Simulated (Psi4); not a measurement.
# GaHClO (SMILES [O][GaH][Cl]) at UHF/def2-SVP (sweep point 4)

What is the energy change on altering one bond length of GaHClO at UHF/def2-SVP (sweep point 4)? Input form: a Python script.

The calculation is run with Psi4 1.11.

### 1 Starting point

The species is GaHClO (4 atoms), meant as a doublet with charge 0. As SMILES, `[O][GaH][Cl]`. Geometry: relaxed at PBE0-D4/def2-TZVP.

Bond lengths: O1–Ga2 1.796 Å, Ga2–Cl3 2.128 Å, Ga2–H4 1.543 Å. Angles: O1–Ga2–Cl3 112.7°, O1–Ga2–H4 122.7°, Cl3–Ga2–H4 124.6°.

### 2 A single-point energy at UHF/def2-SVP (sweep point 4)

File clgaho.py:

```python
import psi4

psi4.set_memory('1600 MB')
psi4.set_num_threads(1)
psi4.set_output_file('clgaho.out', False)

m = psi4.geometry("""
0 2
O     -3.28774551    -0.22242076    -0.40099988
Ga     0.05839254     0.27268748    -0.11565124
Cl     1.98553524    -2.94287049     1.33943788
H      1.34869754     2.77884227    -0.86114819
units bohr
symmetry c1
""")

psi4.set_options({
    'basis': 'def2-SVP',
    'reference': 'uhf',
    'puream': True,
    'scf_type': 'pk',
    'maxiter': 100,
})

e, wfn = psi4.energy("scf", return_wfn=True)
print('E =', round(e, 9))
```

Command:

```bash
python clgaho.py
```

clgaho.out:

```text
[...]
  Running in c1 symmetry.
[...]
  Nuclear repulsion =  240.936455086215517
[...]
  Multiplicity = 2
[...]
  Nalpha       = 29
  Nbeta        = 28
[...]
    Number of basis functions: 69
[...]
   @UHF iter   1: -2456.07908760379451   -3.12767e+00   3.30809e-02 ADIIS/DIIS
[...]
   @UHF iter  17: -2457.76801168906422   -2.08984e-08   8.05006e-07 DIIS
[...]
   @S^2 Observed:                7.577530094E-01
[...]
    Orbital Energies [Eh]
    ---------------------
    Alpha Occupied:
       1A   -378.840468     2A   -104.788710     3A    -48.209594
       4A    -42.551884     5A    -42.548873     6A    -42.547878
       7A    -20.606864     8A    -10.551965     9A     -8.026535
      10A     -8.024093    11A     -8.023936    12A     -6.453488
      13A     -4.552108    14A     -4.548093    15A     -4.545544
      16A     -1.337129    17A     -1.266585    18A     -1.261941
      19A     -1.258222    20A     -1.258107    21A     -1.230189
      22A     -1.073544    23A     -0.639472    24A     -0.632105
      25A     -0.543375    26A     -0.538683    27A     -0.495104
      28A     -0.470394    29A     -0.459375
    Alpha Virtual:
[...]
  @UHF Final Energy: -2457.76801168906422
   => Energetics <=
    Nuclear Repulsion Energy =            240.9364550862155170
    One-Electron Energy =               -3903.7904929341939351
    Two-Electron Energy =                1205.0860261589136826
    Total Energy =                      -2457.7680116890646786
  UHF NO Occupations:
  HONO-2 :   27  A 1.9987806
  HONO-1 :   28  A 1.9981580
[...]
 Multipole Moments:
 ------------------------------------------------------------------------------------
     Multipole            Electronic (a.u.)      Nuclear  (a.u.)        Total (a.u.)
 ------------------------------------------------------------------------------------
 L = 1.  Multiply by 2.5417464519 to convert [e a0] to [Debye]
 Dipole X            :          0.3587874            0.1307370            0.4895244
 Dipole Y            :          1.2717358           -0.5616012            0.7101346
 Dipole Z            :         -0.4172003            0.2243643           -0.1928360
 Magnitude           :                                                    0.8838049
[...]
```

Standard output:

```text
E = -2457.768011689
```

Wall time 6.3 s (1 thread of Intel Xeon at 2.50GHz (Skylake/Cascade Lake), shared host); peak memory 0.24 GiB.

### 3 The distorted shape

File calc.py:

```python
import psi4

psi4.set_memory(1600000000)
psi4.set_num_threads(1)
psi4.set_output_file('clgaho.out', False)

m = psi4.geometry("""
0 2
O     -4.32000085    -2.22736916     0.19540524
Ga    -0.97386280    -1.73226092     0.48075389
Cl     0.95327990    -4.94781889     1.93584300
H      1.34869754     2.77884227    -0.86114819
units au
symmetry c1
""")

psi4.set_options({
    'reference': 'uhf',
    'puream': True,
    'scf_type': 'pk',
    'maxiter': 100,
})

E = psi4.energy("hf/def2-SVP")
print(f'hf/def2-SVP energy: {E:.10f} Eh')
```

Command:

```bash
python calc.py
```

clgaho.out:

```text
[...]
  Running in c1 symmetry.
[...]
  Nuclear repulsion =  235.123393513066361
[...]
  Multiplicity = 2
[...]
  Nalpha       = 29
  Nbeta        = 28
[...]
    Number of basis functions: 69
[...]
   @UHF iter   1: -2455.96652370965012   -3.37198e+00   3.23591e-02 DIIS/ADIIS
[...]
   @UHF iter  18: -2457.67355801820167   -9.08085e-09   7.78911e-07 DIIS
[...]
   @S^2 Observed:                1.526464774E+00
[...]
    Orbital Energies [Eh]
    ---------------------
    Alpha Occupied:
       1A   -378.847430     2A   -104.792604     3A    -48.216377
       4A    -42.558681     5A    -42.556263     6A    -42.555261
       7A    -20.604974     8A    -10.555787     9A     -8.029248
      10A     -8.028222    11A     -8.027118    12A     -6.458147
      13A     -4.557275    14A     -4.555039    15A     -4.550975
      16A     -1.332820    17A     -1.272426    18A     -1.267263
      19A     -1.265088    20A     -1.262541    21A     -1.232428
      22A     -1.071581    23A     -0.630665    24A     -0.599692
      25A     -0.541064    26A     -0.516144    27A     -0.506853
      28A     -0.472858    29A     -0.468094
    Alpha Virtual:
[...]
  @UHF Final Energy: -2457.67355801820167
   => Energetics <=
    Nuclear Repulsion Energy =            235.1233935130663610
    One-Electron Energy =               -3891.8674881083193213
    Two-Electron Energy =                1199.0705365770513708
    Total Energy =                      -2457.6735580182016747
  UHF NO Occupations:
  HONO-2 :   27  A 1.9979352
  HONO-1 :   28  A 1.4825190
[...]
 Multipole Moments:
 ------------------------------------------------------------------------------------
     Multipole            Electronic (a.u.)      Nuclear  (a.u.)        Total (a.u.)
 ------------------------------------------------------------------------------------
 L = 1.  Multiply by 2.5417464519 to convert [e a0] to [Debye]
 Dipole X            :         -0.0949365            0.6725014            0.5775649
 Dipole Y            :          0.1734199            0.4906671            0.6640870
 Dipole Z            :         -0.0752818           -0.0886504           -0.1639322
 Magnitude           :                                                    0.8952466
[...]
```

The script printed:

```text
hf/def2-SVP energy: -2457.6735580182 Eh
```

Run time: 6 s. Hardware: 1 thread of Intel Xeon at 2.50GHz (Skylake/Cascade Lake), shared host; peak memory 0.24 GiB.

### 4 Results

At UHF/def2-SVP (sweep point 4):

| quantity | value |
| --- | --- |
| first shape: total energy | -2457.76801 Eh |
| first shape: dipole moment | 2.25 D |
| first shape: HOMO energy (highest over α and β) | -12.37 eV |
| first shape: LUMO energy (lowest over α and β) | 1.54 eV |
| first shape: ⟨S²⟩ | 0.758 |
| distorted shape: total energy | -2457.67356 Eh |
| distorted shape: dipole moment | 2.28 D |
| distorted shape: HOMO energy (highest over α and β) | -10.11 eV |
| distorted shape: LUMO energy (lowest over α and β) | 0.04 eV |
| distorted shape: ⟨S²⟩ | 1.526 |
| energy change with the Ga2–H4 bond stretched from 1.543 to 2.777 Å | 2.570 eV |

With the Ga2–H4 bond stretched from 1.543 to 2.777 Å the energy rises by 2.57 eV (248 kJ/mol). The first shape isn't relaxed at this level, so the change isn't measured from a minimum. ⟨S²⟩ (distorted shape) is 1.53 where a pure doublet has 0.75: the reference is spin-contaminated.
